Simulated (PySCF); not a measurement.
# CH6Cl2GaN: core binding energies at several levels of theory, part 2 of 2

PySCF 2.14.0. Atoms count from 0.

**7. Core-electron binding energies: HF, X2C**

The job: settings as JSON, then the geometry in Å.

```
{"job": {"kind": "xps", "xc": "HF"}, "charge": 0, "multiplicity": 1}
C      1.609860    -0.584342     0.427056
Ga     0.216169     0.749870     0.111971
N     -1.535019    -0.258537    -0.483603
Cl     0.344586     2.059726    -1.636790
Cl    -0.724120     1.731251     1.825647
H      1.303963    -1.294511     1.209896
H      2.528786    -0.082843     0.764342
H      1.843269    -1.140693    -0.492971
H     -2.248596     0.460436    -0.614808
H     -1.875363    -0.903854     0.230251
H     -1.437170    -0.765389    -1.363805
```

Level: delta-SCF UKS HF, pcX-2 on the ionised atom, pcseg-1 elsewhere, spin-free X2C.

Log:

```text
ground state, core basis on atom 0 (C), 152 functions
  cycle   1  E = -2955.52762196  |g| = 4.31e-01
  cycle   2  E = -2955.59099451  |g| = 1.79e-01
  cycle   3  E = -2955.59986704  |g| = 4.32e-02
  cycle   4  E = -2955.60062815  |g| = 1.03e-02
  cycle   5  E = -2955.60067143  |g| = 2.99e-03
  cycle   6  E = -2955.60067563  |g| = 8.30e-04
  cycle   7  E = -2955.60067613  |g| = 2.52e-04
  E(ground) = -2955.60067613 Eh
hole in C 1s of atom 0
  cycle   1  E = -2944.37910517  |g| = 1.49e+00
  cycle   2  E = -2944.73816235  |g| = 7.81e-01
  cycle   3  E = -2944.94005870  |g| = 9.75e-02
  cycle   4  E = -2944.94425691  |g| = 2.05e-02
  cycle   5  E = -2944.94487263  |g| = 1.25e-02
  cycle   6  E = -2944.94521243  |g| = 5.78e-03
  cycle   7  E = -2944.94528803  |g| = 2.00e-03
  cycle   8  E = -2944.94529615  |g| = 5.96e-04
  cycle   9  E = -2944.94529663  |g| = 2.09e-04
  E(ion) = -2944.94529663 Eh   <S^2> = 0.7862   hole on atom = 1.000   binding energy = 289.948 eV
ground state, core basis on atom 2 (N), 152 functions
  cycle   1  E = -2955.61031070  |g| = 3.12e-02
  cycle   2  E = -2955.61042377  |g| = 6.81e-03
  cycle   3  E = -2955.61043407  |g| = 2.90e-03
  cycle   4  E = -2955.61043617  |g| = 3.91e-04
  E(ground) = -2955.61043617 Eh
hole in N 1s of atom 2
  cycle   1  E = -2939.94824184  |g| = 1.83e+00
  cycle   2  E = -2940.37877070  |g| = 9.63e-01
  cycle   3  E = -2940.62026377  |g| = 1.04e-01
  cycle   4  E = -2940.62405371  |g| = 2.15e-02
  cycle   5  E = -2940.62454758  |g| = 1.25e-02
  cycle   6  E = -2940.62478189  |g| = 5.24e-03
  cycle   7  E = -2940.62482938  |g| = 1.51e-03
  cycle   8  E = -2940.62483306  |g| = 3.19e-04
  E(ion) = -2940.62483306 Eh   <S^2> = 0.7757   hole on atom = 1.000   binding energy = 407.779 eV
ground state, core basis on atom 3 (Cl), 163 functions
  cycle   1  E = -2955.78244708  |g| = 1.16e-01
  cycle   2  E = -2955.78266351  |g| = 1.25e-02
  cycle   3  E = -2955.78268081  |g| = 4.99e-03
  cycle   4  E = -2955.78268575  |g| = 8.64e-04
  cycle   5  E = -2955.78268599  |g| = 2.43e-04
  E(ground) = -2955.78268599 Eh
hole in Cl 1s of atom 3
  cycle   1  E = -2850.61637178  |g| = 5.42e+00
  cycle   2  E = -2851.72645126  |g| = 1.15e+00
  cycle   3  E = -2851.84019954  |g| = 1.01e-01
  cycle   4  E = -2851.84194973  |g| = 1.25e-02
  cycle   5  E = -2851.84201760  |g| = 3.57e-03
  cycle   6  E = -2851.84202830  |g| = 1.39e-03
  cycle   7  E = -2851.84203034  |g| = 4.10e-04
  E(ion) = -2851.84203034 Eh   <S^2> = 0.7526   hole on atom = 1.000   binding energy = 2828.369 eV
hole in Cl 2p of atom 3
  cycle   1  E = -2947.79768739  |g| = 1.63e+00
  cycle   2  E = -2948.20825782  |g| = 5.59e-01
  cycle   3  E = -2948.25412848  |g| = 2.86e-02
  cycle   4  E = -2948.25458986  |g| = 9.30e-03
  cycle   5  E = -2948.25466693  |g| = 4.04e-03
  cycle   6  E = -2948.25468628  |g| = 1.47e-03
  cycle   7  E = -2948.25468919  |g| = 4.44e-04
  E(ion) = -2948.25468919 Eh   <S^2> = 0.7574   hole on atom = 1.001   binding energy = 204.847 eV
  2p3/2 = 204.298 eV   2p1/2 = 205.904 eV
```

Run time: 34 s. Hardware: 1 thread of Arm Neoverse N1, shared host; peak memory 0.74 GiB.

Binding energies by hole, beside the orbital energy of the ground state; the difference holds orbital relaxation and, for a density functional, its self-interaction error:

| hole | stands for | environment | ΔSCF (eV; 2p as the shell's mean) | −ε (eV) | ⟨S²⟩ |
| --- | --- | --- | --- | --- | --- |
| C1s on C0 | C0 | methyl carbon bonded to Ga | 289.95 | 305.4 | 0.786 |
| N1s on N2 | N2 | donor nitrogen of a Lewis adduct | 407.78 | 426.2 | 0.776 |
| Cl1s on Cl3 | Cl3, Cl4 | chlorine bonded to Ga | 2828.37 | 2861.7 | 0.753 |
| Cl2p on Cl3 | Cl3, Cl4 | chlorine bonded to Ga | 204.83 | 217.3 | 0.757 |

Each hole run stands for the others of its class of like atoms.

With the spin-orbit splitting: Cl3 2p3/2 204.30, 2p1/2 205.90 eV. The table gives each 2p level as the mean over the whole 2p shell (two parts 2p3/2, one part 2p1/2), which differs a little from the single hole in the log.

**8. Core holes by ΔSCF: SCAN, X2C**

Same as in step 7 but for these lines:

```diff
@@ -1,2 +1,2 @@
-{"job": {"kind": "xps", "xc": "HF"}, "charge": 0, "multiplicity": 1}
+{"job": {"kind": "xps", "basis": "pcX-1"}, "charge": 0, "multiplicity": 1}
 C      1.609860    -0.584342     0.427056
```

With the program's defaults for keys left out, this is: delta-SCF UKS SCAN, pcX-1 on the ionised atom, pcseg-1 elsewhere, spin-free X2C.

Log:

```text
ground state, core basis on atom 0 (C), 131 functions
  cycle   1  E = -2959.18950263  |g| = 5.65e-01
  cycle   2  E = -2959.13994694  |g| = 7.08e-01
  cycle   3  E = -2959.27947385  |g| = 6.37e-02
  cycle   4  E = -2959.28054397  |g| = 2.06e-02
  cycle   5  E = -2959.28064143  |g| = 7.87e-03
  cycle   6  E = -2959.28065334  |g| = 3.04e-03
  cycle   7  E = -2959.28065968  |g| = 3.34e-04
  E(ground) = -2959.55249845 Eh
hole in C 1s of atom 0
  cycle   1  E = -2948.04442163  |g| = 1.50e+00
  cycle   2  E = -2947.40362246  |g| = 1.76e+00
  cycle   3  E = -2948.56179299  |g| = 3.46e-01
  cycle   4  E = -2948.59876878  |g| = 1.77e-01
  cycle   5  E = -2948.61825853  |g| = 4.45e-02
  cycle   6  E = -2948.61932731  |g| = 1.23e-02
  cycle   7  E = -2948.61940024  |g| = 4.36e-03
  cycle   8  E = -2948.61940773  |g| = 1.64e-03
  cycle   9  E = -2948.61941031  |g| = 5.65e-04
  cycle  10  E = -2948.61941052  |g| = 1.63e-04
  E(ion) = -2948.88934459 Eh   <S^2> = 0.7678   hole on atom = 1.000   binding energy = 290.159 eV
ground state, core basis on atom 2 (N), 131 functions
  cycle   1  E = -2959.28129458  |g| = 5.01e-02
  cycle   2  E = -2959.28044350  |g| = 7.54e-02
  cycle   3  E = -2959.28184168  |g| = 3.54e-03
  cycle   4  E = -2959.28184377  |g| = 2.45e-03
  cycle   5  E = -2959.28184441  |g| = 4.30e-04
  E(ground) = -2959.55240337 Eh
hole in N 1s of atom 2
  cycle   1  E = -2943.61161477  |g| = 1.85e+00
  cycle   2  E = -2936.62013597  |g| = 3.55e+00
  cycle   3  E = -2943.99096019  |g| = 6.22e-01
  cycle   4  E = -2944.15178733  |g| = 4.64e-01
  cycle   5  E = -2944.28067826  |g| = 1.41e-01
  cycle   6  E = -2944.29216053  |g| = 4.05e-02
  cycle   7  E = -2944.29305774  |g| = 1.09e-02
  cycle   8  E = -2944.29311472  |g| = 4.38e-03
  cycle   9  E = -2944.29312590  |g| = 9.98e-04
  cycle  10  E = -2944.29312484  |g| = 3.64e-04
  E(ion) = -2944.56319528 Eh   <S^2> = 0.7640   hole on atom = 1.000   binding energy = 407.877 eV
ground state, core basis on atom 3 (Cl), 143 functions
  cycle   1  E = -2959.46063182  |g| = 3.16e-01
  cycle   2  E = -2959.46035095  |g| = 6.22e-02
  cycle   3  E = -2959.45965283  |g| = 7.98e-02
  cycle   4  E = -2959.46109850  |g| = 6.09e-03
  cycle   5  E = -2959.46109926  |g| = 1.53e-03
  cycle   6  E = -2959.46109943  |g| = 2.45e-04
  E(ground) = -2959.71701672 Eh
hole in Cl 1s of atom 3
  cycle   1  E = -2854.29936949  |g| = 5.47e+00
  cycle   2  E = -2854.95082371  |g| = 2.06e+00
  cycle   3  E = -2855.38273379  |g| = 6.14e-01
  cycle   4  E = -2855.51273862  |g| = 2.46e-01
  cycle   5  E = -2855.54650108  |g| = 8.28e-02
  cycle   6  E = -2855.55005288  |g| = 2.32e-02
  cycle   7  E = -2855.55022741  |g| = 1.35e-02
  cycle   8  E = -2855.55031006  |g| = 3.15e-03
  cycle   9  E = -2855.55031272  |g| = 7.77e-04
  cycle  10  E = -2855.55031459  |g| = 7.66e-05
  E(ion) = -2855.81539031 Eh   <S^2> = 0.7521   hole on atom = 1.000   binding energy = 2827.307 eV
hole in Cl 2p of atom 3
  cycle   1  E = -2951.43475180  |g| = 1.70e+00
  cycle   2  E = -2951.55680764  |g| = 1.15e+00
  cycle   3  E = -2951.87373887  |g| = 2.11e-01
  cycle   4  E = -2951.89050172  |g| = 1.37e-01
  cycle   5  E = -2951.90227789  |g| = 2.15e-02
  cycle   6  E = -2951.90247529  |g| = 9.42e-03
  cycle   7  E = -2951.90251354  |g| = 2.69e-03
  cycle   8  E = -2951.90251778  |g| = 7.18e-04
  cycle   9  E = -2951.90251934  |g| = 1.06e-04
  E(ion) = -2952.16918084 Eh   <S^2> = 0.7517   hole on atom = 1.001   binding energy = 205.387 eV
  2p3/2 = 204.805 eV   2p1/2 = 206.447 eV
```

It took 29 s on 1 thread of Arm Neoverse N1, shared host; peak memory 0.53 GiB.

The holes in one table. −ε is the ground-state orbital energy:

| hole | stands for | environment | ΔSCF (eV; 2p as the shell's mean) | −ε (eV) | ⟨S²⟩ |
| --- | --- | --- | --- | --- | --- |
| C1s on C0 | C0 | methyl carbon bonded to Ga | 290.16 | 273.4 | 0.768 |
| N1s on N2 | N2 | donor nitrogen of a Lewis adduct | 407.88 | 388.2 | 0.764 |
| Cl1s on Cl3 | Cl3, Cl4 | chlorine bonded to Ga | 2827.31 | 2762.7 | 0.752 |
| Cl2p on Cl3 | Cl3, Cl4 | chlorine bonded to Ga | 205.35 | 192.4 | 0.752 |

Each hole run stands for the others of its class of like atoms.

With the spin-orbit splitting: Cl3 2p3/2 204.80, 2p1/2 206.45 eV. The table gives each 2p level as the mean over the whole 2p shell (two parts 2p3/2, one part 2p1/2), which differs a little from the single hole in the log.

**9. Core holes by ΔSCF: SCAN, X2C**

Same as in step 8 but for these lines:

```diff
@@ -1,2 +1,2 @@
-{"job": {"kind": "xps", "basis": "pcX-1"}, "charge": 0, "multiplicity": 1}
+{"job": {"kind": "xps", "basis": "def2-TZVP"}, "charge": 0, "multiplicity": 1}
 C      1.609860    -0.584342     0.427056
```

Method: delta-SCF UKS SCAN, def2-TZVP on the ionised atom, pcseg-1 elsewhere, spin-free X2C.

Log:

```text
ground state, core basis on atom 0 (C), 138 functions
  cycle   1  E = -2959.20388752  |g| = 5.84e-01
  cycle   2  E = -2959.14773033  |g| = 7.37e-01
  cycle   3  E = -2959.29885971  |g| = 6.67e-02
  cycle   4  E = -2959.30005596  |g| = 2.17e-02
  cycle   5  E = -2959.30016838  |g| = 8.36e-03
  cycle   6  E = -2959.30018366  |g| = 2.46e-03
  cycle   7  E = -2959.30018462  |g| = 3.42e-04
  E(ground) = -2959.57216844 Eh
hole in C 1s of atom 0
  cycle   1  E = -2948.06222697  |g| = 1.47e+00
  cycle   2  E = -2947.47553052  |g| = 1.60e+00
  cycle   3  E = -2948.54474253  |g| = 3.90e-01
  cycle   4  E = -2948.60338300  |g| = 1.72e-01
  cycle   5  E = -2948.62183765  |g| = 4.03e-02
  cycle   6  E = -2948.62269845  |g| = 1.23e-02
  cycle   7  E = -2948.62277097  |g| = 4.09e-03
  cycle   8  E = -2948.62278060  |g| = 1.69e-03
  cycle   9  E = -2948.62278220  |g| = 5.35e-04
  cycle  10  E = -2948.62278390  |g| = 1.77e-04
  E(ion) = -2948.89265546 Eh   <S^2> = 0.7665   hole on atom = 1.000   binding energy = 290.604 eV
ground state, core basis on atom 2 (N), 138 functions
  cycle   1  E = -2959.30936882  |g| = 1.68e-02
  cycle   2  E = -2959.30931661  |g| = 2.03e-02
  cycle   3  E = -2959.30942782  |g| = 3.29e-03
  cycle   4  E = -2959.30942827  |g| = 9.53e-04
  cycle   5  E = -2959.30942393  |g| = 2.88e-04
  E(ground) = -2959.58045439 Eh
hole in N 1s of atom 2
  cycle   1  E = -2943.63836813  |g| = 1.79e+00
  cycle   2  E = -2935.58308805  |g| = 3.42e+00
  cycle   3  E = -2943.94942367  |g| = 6.64e-01
  cycle   4  E = -2944.18838418  |g| = 4.28e-01
  cycle   5  E = -2944.28968323  |g| = 1.53e-01
  cycle   6  E = -2944.30336855  |g| = 4.16e-02
  cycle   7  E = -2944.30429428  |g| = 1.07e-02
  cycle   8  E = -2944.30434661  |g| = 4.86e-03
  cycle   9  E = -2944.30435995  |g| = 9.64e-04
  cycle  10  E = -2944.30436080  |g| = 3.67e-04
  E(ion) = -2944.57441355 Eh   <S^2> = 0.7632   hole on atom = 1.000   binding energy = 408.335 eV
ground state, core basis on atom 3 (Cl), 140 functions
  cycle   1  E = -2959.30829719  |g| = 4.48e-02
  cycle   2  E = -2959.30810145  |g| = 4.39e-02
  cycle   3  E = -2959.30861824  |g| = 1.23e-02
  cycle   4  E = -2959.30865256  |g| = 2.98e-03
  cycle   5  E = -2959.30865452  |g| = 4.76e-04
  E(ground) = -2959.56339230 Eh
hole in Cl 1s of atom 3
  cycle   1  E = -2854.13740080  |g| = 3.72e+00
  cycle   2  E = -2854.64861537  |g| = 1.63e+00
  cycle   3  E = -2855.10366174  |g| = 4.90e-01
  cycle   4  E = -2855.21938244  |g| = 1.89e-01
  cycle   5  E = -2855.23993977  |g| = 6.37e-02
  cycle   6  E = -2855.24219546  |g| = 1.37e-02
  cycle   7  E = -2855.24226834  |g| = 6.13e-03
  cycle   8  E = -2855.24228428  |g| = 1.91e-03
  cycle   9  E = -2855.24228482  |g| = 2.55e-04
  E(ion) = -2855.50929687 Eh   <S^2> = 0.7518   hole on atom = 1.000   binding energy = 2831.456 eV
hole in Cl 2p of atom 3
  cycle   1  E = -2951.27286818  |g| = 1.62e+00
  cycle   2  E = -2951.34888675  |g| = 1.07e+00
  cycle   3  E = -2951.69044277  |g| = 2.48e-01
  cycle   4  E = -2951.72171094  |g| = 1.30e-01
  cycle   5  E = -2951.73193676  |g| = 2.75e-02
  cycle   6  E = -2951.73228519  |g| = 9.02e-03
  cycle   7  E = -2951.73232328  |g| = 2.55e-03
  cycle   8  E = -2951.73232438  |g| = 1.09e-03
  cycle   9  E = -2951.73232660  |g| = 1.89e-04
  E(ion) = -2951.99823666 Eh   <S^2> = 0.7515   hole on atom = 1.001   binding energy = 205.858 eV
  2p3/2 = 205.291 eV   2p1/2 = 206.911 eV
```

Run time: 31 s. Hardware: 1 thread of Arm Neoverse N1, shared host; peak memory 0.53 GiB.

The holes in one table. −ε is the ground-state orbital energy:

| hole | stands for | environment | ΔSCF (eV; 2p as the shell's mean) | −ε (eV) | ⟨S²⟩ |
| --- | --- | --- | --- | --- | --- |
| C1s on C0 | C0 | methyl carbon bonded to Ga | 290.60 | 273.4 | 0.766 |
| N1s on N2 | N2 | donor nitrogen of a Lewis adduct | 408.34 | 388.2 | 0.763 |
| Cl1s on Cl3 | Cl3, Cl4 | chlorine bonded to Ga | 2831.46 | 2763.3 | 0.752 |
| Cl2p on Cl3 | Cl3, Cl4 | chlorine bonded to Ga | 205.83 | 192.6 | 0.752 |

Each hole run stands for the others of its class of like atoms.

With the spin-orbit splitting: Cl3 2p3/2 205.29, 2p1/2 206.91 eV. The table gives each 2p level as the mean over the whole 2p shell (two parts 2p3/2, one part 2p1/2), which differs a little from the single hole in the log.

**10. Core holes by ΔSCF: SCAN, non-relativistic**

Same as in step 9 but for these lines:

```diff
@@ -1,2 +1,2 @@
-{"job": {"kind": "xps", "basis": "def2-TZVP"}, "charge": 0, "multiplicity": 1}
+{"job": {"kind": "xps", "x2c": false}, "charge": 0, "multiplicity": 1}
 C      1.609860    -0.584342     0.427056
```

Level: delta-SCF UKS SCAN, pcX-2 on the ionised atom, pcseg-1 elsewhere, non-relativistic.

Log:

```text
ground state, core basis on atom 0 (C), 152 functions
  cycle   1  E = -2941.50479243  |g| = 6.04e-01
  cycle   2  E = -2941.44348639  |g| = 7.63e-01
  cycle   3  E = -2941.60278747  |g| = 7.02e-02
  cycle   4  E = -2941.60398840  |g| = 2.60e-02
  cycle   5  E = -2941.60414270  |g| = 9.29e-03
  cycle   6  E = -2941.60416828  |g| = 3.82e-03
  cycle   7  E = -2941.60416820  |g| = 5.20e-04
  cycle   8  E = -2941.60416937  |g| = 1.09e-04
  E(ground) = -2941.87611490 Eh
hole in C 1s of atom 0
  cycle   1  E = -2930.37125765  |g| = 1.50e+00
  cycle   2  E = -2929.74079942  |g| = 1.77e+00
  cycle   3  E = -2930.89600087  |g| = 3.31e-01
  cycle   4  E = -2930.92876299  |g| = 1.74e-01
  cycle   5  E = -2930.94702906  |g| = 4.36e-02
  cycle   6  E = -2930.94794981  |g| = 1.19e-02
  cycle   7  E = -2930.94799896  |g| = 7.12e-03
  cycle   8  E = -2930.94802162  |g| = 1.79e-03
  cycle   9  E = -2930.94802499  |g| = 6.63e-04
  cycle  10  E = -2930.94802616  |g| = 2.14e-04
  E(ion) = -2931.21833963 Eh   <S^2> = 0.7679   hole on atom = 1.000   binding energy = 290.013 eV
ground state, core basis on atom 2 (N), 152 functions
  cycle   1  E = -2941.61441588  |g| = 4.53e-02
  cycle   2  E = -2941.61438108  |g| = 1.68e-02
  cycle   3  E = -2941.61436372  |g| = 1.89e-02
  cycle   4  E = -2941.61445719  |g| = 1.05e-03
  cycle   5  E = -2941.61446126  |g| = 2.72e-04
  E(ground) = -2941.88536815 Eh
hole in N 1s of atom 2
  cycle   1  E = -2925.94910996  |g| = 1.85e+00
  cycle   2  E = -2918.12020628  |g| = 3.63e+00
  cycle   3  E = -2926.31440367  |g| = 6.43e-01
  cycle   4  E = -2926.50712396  |g| = 4.45e-01
  cycle   5  E = -2926.62206908  |g| = 1.41e-01
  cycle   6  E = -2926.63355321  |g| = 4.04e-02
  cycle   7  E = -2926.63444119  |g| = 1.01e-02
  cycle   8  E = -2926.63448410  |g| = 4.60e-03
  cycle   9  E = -2926.63450162  |g| = 1.07e-03
  cycle  10  E = -2926.63449947  |g| = 3.90e-04
  E(ion) = -2926.90469335 Eh   <S^2> = 0.7643   hole on atom = 1.000   binding energy = 407.645 eV
ground state, core basis on atom 3 (Cl), 163 functions
  cycle   1  E = -2941.62662304  |g| = 3.61e-02
  cycle   2  E = -2941.62659416  |g| = 2.77e-02
  cycle   3  E = -2941.62674095  |g| = 9.83e-03
  cycle   4  E = -2941.62676454  |g| = 3.01e-03
  cycle   5  E = -2941.62676565  |g| = 5.70e-04
  cycle   6  E = -2941.62676452  |g| = 1.75e-04
  E(ground) = -2941.88072469 Eh
hole in Cl 1s of atom 3
  cycle   1  E = -2836.84654593  |g| = 5.42e+00
  cycle   2  E = -2837.43811920  |g| = 2.08e+00
  cycle   3  E = -2837.89540881  |g| = 6.32e-01
  cycle   4  E = -2838.04166722  |g| = 2.58e-01
  cycle   5  E = -2838.07831737  |g| = 9.25e-02
  cycle   6  E = -2838.08276020  |g| = 2.41e-02
  cycle   7  E = -2838.08293170  |g| = 1.40e-02
  cycle   8  E = -2838.08302013  |g| = 3.48e-03
  cycle   9  E = -2838.08302303  |g| = 1.08e-03
  cycle  10  E = -2838.08302258  |g| = 1.09e-04
  E(ion) = -2838.34763681 Eh   <S^2> = 0.7521   hole on atom = 1.000   binding energy = 2817.279 eV
hole in Cl 2p of atom 3
  cycle   1  E = -2933.60321972  |g| = 1.69e+00
  cycle   2  E = -2933.68920221  |g| = 1.19e+00
  cycle   3  E = -2934.03644666  |g| = 2.29e-01
  cycle   4  E = -2934.05658227  |g| = 1.45e-01
  cycle   5  E = -2934.06923805  |g| = 2.73e-02
  cycle   6  E = -2934.06953475  |g| = 1.26e-02
  cycle   7  E = -2934.06960329  |g| = 3.94e-03
  cycle   8  E = -2934.06960861  |g| = 1.07e-03
  cycle   9  E = -2934.06961003  |g| = 1.81e-04
  E(ion) = -2934.33530573 Eh   <S^2> = 0.7517   hole on atom = 1.001   binding energy = 205.321 eV
  2p3/2 = 204.750 eV   2p1/2 = 206.375 eV
```

It took 34 s on 1 thread of Arm Neoverse N1, shared host; peak memory 0.53 GiB.

Binding energies by hole, beside the orbital energy of the ground state; the difference holds orbital relaxation and, for a density functional, its self-interaction error:

| hole | stands for | environment | ΔSCF (eV; 2p as the shell's mean) | −ε (eV) | ⟨S²⟩ |
| --- | --- | --- | --- | --- | --- |
| C1s on C0 | C0 | methyl carbon bonded to Ga | 290.01 | 273.3 | 0.768 |
| N1s on N2 | N2 | donor nitrogen of a Lewis adduct | 407.64 | 388.2 | 0.764 |
| Cl1s on Cl3 | Cl3, Cl4 | chlorine bonded to Ga | 2817.28 | 2752.6 | 0.752 |
| Cl2p on Cl3 | Cl3, Cl4 | chlorine bonded to Ga | 205.29 | 192.3 | 0.752 |

Each hole run stands for the others of its class of like atoms.

With the spin-orbit splitting: Cl3 2p3/2 204.75, 2p1/2 206.37 eV. The table gives each 2p level as the mean over the whole 2p shell (two parts 2p3/2, one part 2p1/2), which differs a little from the single hole in the log.

**11. Results**

The summary covers parts 1 to 2.

| quantity | value |
| --- | --- |
| point group | Cs |
| rotational constants (main isotopes) | 2.19, 1.56, 1.35 GHz |
| C1s binding energies, SCAN/pcX-2 | C0 290.15 eV |
| N1s binding energies, SCAN/pcX-2 | N2 407.82 eV |
| Cl1s binding energies, SCAN/pcX-2 | Cl3 2827.30 eV |
| Cl2p binding energies, SCAN/pcX-2 | Cl3 205.28 eV |
| C1s binding energies, B3LYP/pcX-2 | C0 290.19 eV |
| N1s binding energies, B3LYP/pcX-2 | N2 407.78 eV |
| Cl1s binding energies, B3LYP/pcX-2 | Cl3 2824.87 eV |
| Cl2p binding energies, B3LYP/pcX-2 | Cl3 204.86 eV |
| C1s binding energies, PBE0/pcX-2 | C0 289.66 eV |
| N1s binding energies, PBE0/pcX-2 | N2 407.30 eV |
| Cl1s binding energies, PBE0/pcX-2 | Cl3 2824.27 eV |
| Cl2p binding energies, PBE0/pcX-2 | Cl3 204.69 eV |
| C1s binding energies, PBE/pcX-2 | C0 289.28 eV |
| N1s binding energies, PBE/pcX-2 | N2 406.84 eV |
| Cl1s binding energies, PBE/pcX-2 | Cl3 2822.76 eV |
| Cl2p binding energies, PBE/pcX-2 | Cl3 204.21 eV |
| C1s binding energies, HF/pcX-2 | C0 289.95 eV |
| N1s binding energies, HF/pcX-2 | N2 407.78 eV |
| Cl1s binding energies, HF/pcX-2 | Cl3 2828.37 eV |
| Cl2p binding energies, HF/pcX-2 | Cl3 204.83 eV |
| C1s binding energies, SCAN/pcX-1 | C0 290.16 eV |
| N1s binding energies, SCAN/pcX-1 | N2 407.88 eV |
| Cl1s binding energies, SCAN/pcX-1 | Cl3 2827.31 eV |
| Cl2p binding energies, SCAN/pcX-1 | Cl3 205.35 eV |
| C1s binding energies, SCAN/def2-TZVP | C0 290.60 eV |
| N1s binding energies, SCAN/def2-TZVP | N2 408.34 eV |
| Cl1s binding energies, SCAN/def2-TZVP | Cl3 2831.46 eV |
| Cl2p binding energies, SCAN/def2-TZVP | Cl3 205.83 eV |
| C1s binding energies, SCAN/pcX-2, non-relativistic | C0 290.01 eV |
| N1s binding energies, SCAN/pcX-2, non-relativistic | N2 407.64 eV |
| Cl1s binding energies, SCAN/pcX-2, non-relativistic | Cl3 2817.28 eV |
| Cl2p binding energies, SCAN/pcX-2, non-relativistic | Cl3 205.29 eV |

The start of the PBE0/def2-SVP relaxation was shaken at random by about 0.01 Å, so part of the energy gained, and of the first lengths quoted, undoes that. Relaxing lowered the energy by 0.287 eV in 4 steps; the close pair that moved most is Ga1–N2, from 2.297 to 2.107 Å.
